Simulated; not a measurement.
**BFGeH4S: energies of removing a hydrogen in Python**

Aim: energies of removing a hydrogen, for BFGeH4S, run from a script. SMILES: F[BH][GeH2][SH].

Program: the Python package of the program. Level of theory: PBE/def2-TZVP. These are calculated values, not measurements.

**1. Starting point**

Bond lengths: F1–B2 1.449 Å, B2–Ge3 2.012 Å, Ge3–S4 2.288 Å, B2–H5 1.163 Å, Ge3–H6 1.528 Å, Ge3–H7 1.586 Å, S4–H8 1.429 Å. Angles: F1–B2–Ge3 119.6°, F1–B2–H5 120.1°, Ge3–B2–H5 120.3°, B2–Ge3–S4 109.8°, B2–Ge3–H6 111.3°, B2–Ge3–H7 109.4°, S4–Ge3–H6 110.5°, S4–Ge3–H7 105.6°, H6–Ge3–H7 110.0°, Ge3–S4–H8 88.8°.

No structure file is read: the coordinates are typed or built in the script.

**2. Script**

bfgeh4s.py

```python
"""Cost of removing each kind of hydrogen from BFGeH4S, fragments frozen."""

import dft as az
from ase import Atoms

BASIS_SET = "def2-TZVP"
FUNCTIONAL = "pbe"


def energy(molecule, charge=0, unpaired=0):
    calc = molecule.calculation().basis(gaussian=BASIS_SET).functional(FUNCTIONAL)
    if charge:
        calc = calc.charge(charge)
    if unpaired:
        calc = calc.spin("collinear", total=unpaired)
    report = calc.run(threads=1).report
    if report["published_state_doubts"]:
        print("  doubts:", report["published_state_doubts"])
    return report["free_energy_ev"]

def without(molecule, index):
    rest = az.Crystal.molecule()
    for i, site in enumerate(molecule.cartesian_sites):
        if i != index:
            rest = rest.atom(site.symbol, site.position_ang)
    return rest


def main() -> None:
    atoms = Atoms(["F", "B", "Ge", "S", "H", "H", "H", "H"], positions=[
        (-1.5206, -1.5793, 0.5598),
        (-0.8527, -0.3884, 1.0443),
        (0.2326, 0.7297, -0.2292),
        (1.9076, -0.5369, -1.1381),
        (-0.9039, -0.1092, 2.1725),
        (-0.6431, 1.3273, -1.3289),
        (0.9601, 1.8874, 0.5744),
        (0.9121, -1.3876, -1.7108),
    ])
    system = az.Crystal.molecule_from_ase(atoms)

    whole = energy(system, 0)
    hydrogen = energy(az.Crystal.molecule().atom("H", (0, 0, 0)), 0, 1)
    print(f"E(molecule) = {whole:.5f} eV, E(H) = {hydrogen:.5f} eV")
    for index in [4, 6, 7]:
        radical = energy(without(system, index), 0, 1)
        print(f"H{index}: homolysis {96.485332 * (radical + hydrogen - whole):.1f} kJ/mol")


if __name__ == "__main__":
    main()
```

**3. Launch**

Run with:

```bash
python bfgeh4s.py
```

Standard output:

```text
E(molecule) = -70797.71541 eV, E(H) = -13.59523 eV
H4: homolysis 418.6 kJ/mol
H6: homolysis 350.4 kJ/mol
H7: homolysis 371.7 kJ/mol
```

It took 41 s on 1 thread of Arm Neoverse V2, shared host; peak memory 0.46 GiB.

**4. What the script built**

Run 5 starts from these 7 atoms:

```xyz
7

F    -1.521   -1.579    0.560
B    -0.853   -0.388    1.044
Ge    0.233    0.730   -0.229
S     1.908   -0.537   -1.138
H    -0.904   -0.109    2.172
H    -0.643    1.327   -1.329
H     0.960    1.887    0.574
```

**5. What each run gave**

The 5 runs, in the order started:

| run | system | unpaired or total moment | energy (eV) | <S²> | SCF cycles | CPU time (s) |
| --- | --- | --- | --- | --- | --- | --- |
| 1 | BFGeH4S | not set | -70797.7154 | 0.00 | 18 | 3.2 |
| 2 | H | 1 | -13.5952 | 0.75 | 8 | 0.04 |
| 3 | BFGeH3S | 1 | -70779.7817 | 0.75 | 20 | 5.5 |
| 4 | BFGeH3S | 1 | -70780.4880 | 0.75 | 28 | 7.7 |
| 5 | BFGeH3S | 1 | -70780.2680 | 0.75 | 63 | 24 |

Totals carry meaning only in balanced differences at one level of theory.

**6. What came out**

| quantity | value |
| --- | --- |
| weakest bond to hydrogen among those tried (homolysis) | H6 (counted from 0), 350.4 kJ/mol |
| runs compared | 5 |

What this shows: The fragments aren't relaxed and zero-point energy is left out, so these aren't bond dissociation enthalpies. All 5 runs converged, in 8 to 63 cycles. The geometry is a force-field or estimated start, not a minimum of this method, and the basis set is short of its limit. All parts are taken at fixed geometry, without zero-point energy. 
